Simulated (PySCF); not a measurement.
# SiH4Se (SMILES [SiH3][SeH]): BP86/aug-cc-pVDZ

Aim: the vertical singlet–triplet gap of SiH4Se at BP86/aug-cc-pVDZ, from 2 runs. Input form: a Python script.

Program for the calculation: PySCF 2.14.0.

### Step 1. Starting point

SiH4Se has 6 atoms, charge 0, and is taken as a singlet. SMILES: `[SiH3][SeH]`. The shape is that of a PBE0-D4/def2-TZVP optimisation.

Bond lengths: Si1–Se2 2.279 Å, Si1–H3 1.484 Å, Si1–H4 1.483 Å, Si1–H5 1.484 Å, Se2–H6 1.469 Å. Angles: Si1–Se2–H6 93.0°, Se2–Si1–H3 111.5°, Se2–Si1–H4 104.9°, Se2–Si1–H5 111.4°, H3–Si1–H4 110.0°, H3–Si1–H5 109.1°, H4–Si1–H5 110.0°.

### Step 2. The energy at BP86/aug-cc-pVDZ

The input, geometry.xyz:

```xyz
6

Si    -0.244700    -0.234500    -0.474600
Se     0.898700    -0.252100     1.496900
H     -1.605500     0.334200    -0.308700
H     -0.336900    -1.659600    -0.873400
H      0.479900     0.537800    -1.514300
H      0.850600     1.210300     1.627900
```

The input, run.py:

```python
from pyscf import gto, dft

mol = gto.Mole()
mol.atom = 'geometry.xyz'
mol.basis = 'aug-cc-pvdz'
mol.max_memory = 1860
mol.verbose = 3
mol.build()

mf = dft.RKS(mol, xc='bp86')
mf.grids.level = 7
mf.conv_tol = 1e-10
mf.kernel()
if not mf.converged:
    mf = mf.newton().run(mf.mo_coeff, mf.mo_occ)

e_tot = mf.e_tot
print('E = %.10f Eh' % e_tot)
```

Command:

```console
$ OMP_NUM_THREADS=1 python run.py
```

Log:

```text
converged SCF energy = -2693.73543591505
E = -2693.7354359150 Eh
```

It took 33 s on 1 thread of Arm Neoverse V1, shared host; peak memory 0.52 GiB.

### Step 3. The triplet at the same level

The input, calc.py:

```python
from pyscf import gto, dft

mol = gto.Mole()
mol.atom = '''
Si      -0.244700      -0.234500      -0.474600
Se       0.898700      -0.252100       1.496900
H       -1.605500       0.334200      -0.308700
H       -0.336900      -1.659600      -0.873400
H        0.479900       0.537800      -1.514300
H        0.850600       1.210300       1.627900
'''
mol.max_memory = 1860
mol.verbose = 4
mol.basis = 'aug-cc-pvdz'
mol.spin = 2
mol.build()

myscf = dft.UKS(mol)
myscf.xc = 'bp86'
myscf.conv_tol = 1e-10
myscf.grids.level = 7
myscf.kernel()
if not myscf.converged:
    myscf = myscf.newton().run(myscf.mo_coeff, myscf.mo_occ)

e_final = myscf.e_tot
print('E = %.10f Eh' % e_final)
```

Command:

```console
$ OMP_NUM_THREADS=1 python calc.py
```

Log:

```text
PySCF version 2.14.0

[... 62 lines left out ...]
[... the frontier-level lines of each cycle are left out ...]
[... 11 lines left out ...]
[... 11 lines left out ...]
[... 11 lines left out ...]
[... 11 lines left out ...]
[... 11 lines left out ...]
[... 11 lines left out ...]
[... 11 lines left out ...]
[... 5 lines left out ...]

cycle= 17 E= -2693.55796508711  delta_E= -1.74e-09  |g|= 1.32e-05  |ddm|= 0.00221


cycle= 18 E= -2693.55796508728  delta_E= -1.66e-10  |g|= 3.9e-06  |ddm|= 0.00032


cycle= 19 E= -2693.55796508732  delta_E= -3.59e-11  |g|= 1.83e-06  |ddm|= 0.000565


Extra cycle  E= -2693.55796508728  delta_E= 3.41e-11  |g|= 5.5e-06  |ddm|= 0.00014
converged SCF energy = -2693.55796508728  <S^2> = 2.0026721  2S+1 = 3.0017809
E = -2693.5579650873 Eh
```

Run time: 98 s. Hardware: 1 thread of Arm Neoverse V1, shared host; peak memory 0.54 GiB.

### Step 4. What came out

Level: BP86/aug-cc-pVDZ.

```
                                        quantity           value
                           singlet: total energy  -2693.73544 Eh
                          singlet: dipole moment          0.84 D
                            singlet: HOMO energy        -6.04 eV
                            singlet: LUMO energy        -1.19 eV
                          singlet: HOMO–LUMO gap         4.85 eV
                           triplet: total energy  -2693.55797 Eh
                          triplet: dipole moment          1.69 D
     triplet: HOMO energy (highest over α and β)        -2.20 eV
                                   triplet: ⟨S²⟩           2.003
vertical energy of the triplet above the singlet        4.829 eV
```

At this shape the triplet lies 4.83 eV (466 kJ/mol) above the singlet.
